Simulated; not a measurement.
# InP3: the cost of one run

Program: an electronic-structure code. Level of theory: DFT PBE, scalar-relativistic, plane waves, PAW. These are calculated values, not measurements.

2 further runs of the same task are left out: 2 set aside as unsound or not needed.

### Step 1. Starting point

Symmetry: R-3m, No. 166, trigonal system. The conventional cell has a = 7.523 Å, b = 7.523 Å, c = 10.184 Å, α = 90.00°, β = 90.00°, γ = 120.00°. In (site symmetry 3m) is surrounded by 6 P at 2.68 to 2.94 Å. P (site symmetry m) has 2 P at 2.22 Å and 2 In at 2.68 to 2.94 Å as nearest neighbours.

Structure file:

```
CELL_PARAMETERS angstrom
3.76131 2.17160 3.39453
-3.76131 2.17160 3.39453
0.00000 -4.34319 3.39453
ATOMIC_POSITIONS crystal
In 0.27118 0.27118 0.27118
In 0.72882 0.72882 0.72882
P 0.79803 0.24304 0.79803
P 0.79803 0.79803 0.24304
P 0.24304 0.79803 0.79803
P 0.20197 0.75696 0.20197
P 0.75696 0.20197 0.20197
P 0.20197 0.20197 0.75696
```

This cell was relaxed beforehand with the same method: volume 20.80 Å³/atom, gap on the mesh none (metal).

Its energy, with the smearing taken to zero, is -15730.4613 eV for the 8-atom cell on a 6×6×6 mesh; differences below count from it.

### Step 2. Cell: atoms packed at random at 1.00 times the crystal's volume

2 In, 6 P were thrown into a skewed cell at random, at 1.00 times a reference volume of the solid, and pushed apart as soft spheres.

The cell holds 2 In, 6 P: a = 5.579 Å, b = 5.273 Å, c = 5.714 Å, α = 91.07°, β = 94.28°, γ = 96.91°.

### Step 3. Relaxation without symmetry, coarse mesh

Cell and atoms move without symmetry, on a coarse mesh with loose thresholds.

Contents of input.yaml:

```yaml
crystal:
  lattice:
    - [5.565273, -0.32786, -0.212715]
    - [-0.32786, 5.262904, -0.057718]
    - [-0.212715, -0.057718, 5.709848]
  atoms:
    - { symbol: In, position: [0.5876018244, 0.7035160548, 0.2801067879] }
    - { symbol: In, position: [0.3550431131, 0.1600449398, 0.3269159663] }
    - { symbol: P, position: [0.8081013433, 0.2694700755, 0.2733916743] }
    - { symbol: P, position: [0.9040445627, 0.0217035573, 0.8346769849] }
    - { symbol: P, position: [0.2414012051, 0.6162105892, 0.6089585318] }
    - { symbol: P, position: [0.0271569678, 0.8057881703, 0.2049495435] }
    - { symbol: P, position: [0.6525817103, 0.6833378815, 0.7201292275] }
    - { symbol: P, position: [0.9950270643, 0.4652528541, 0.9034486794] }
  symmetry: { detect: false }
basis:
  ecutwfc: 420
kpoints:
  mp_grid: { grid: [3, 3, 2], shift: [0.0, 0.0, 0.5] }
hamiltonian:
  xc: pbe
scf:
  occupations: { method: gaussian, width: 0.1 }
  lower_state_search: "off"
output:
  forces: true
  stress: true
  eigenvalues: true
relax:
  adjacent_minimum: "off"
  f_tol: 0.04
  max_steps: 70
  cell: { stress_tol: 0.3 }
```

Launch:

```
dft run input.yaml --threads 2 --pin off --max-ram 5120MiB --backend cpu --events-out ev --progress --plain --runs-dir out
```

**Question.** How long does this run take on 2 threads of Arm Neoverse V1, shared host, and how much memory does it need?

About 3.4 min, with a peak of 0.43 GiB.
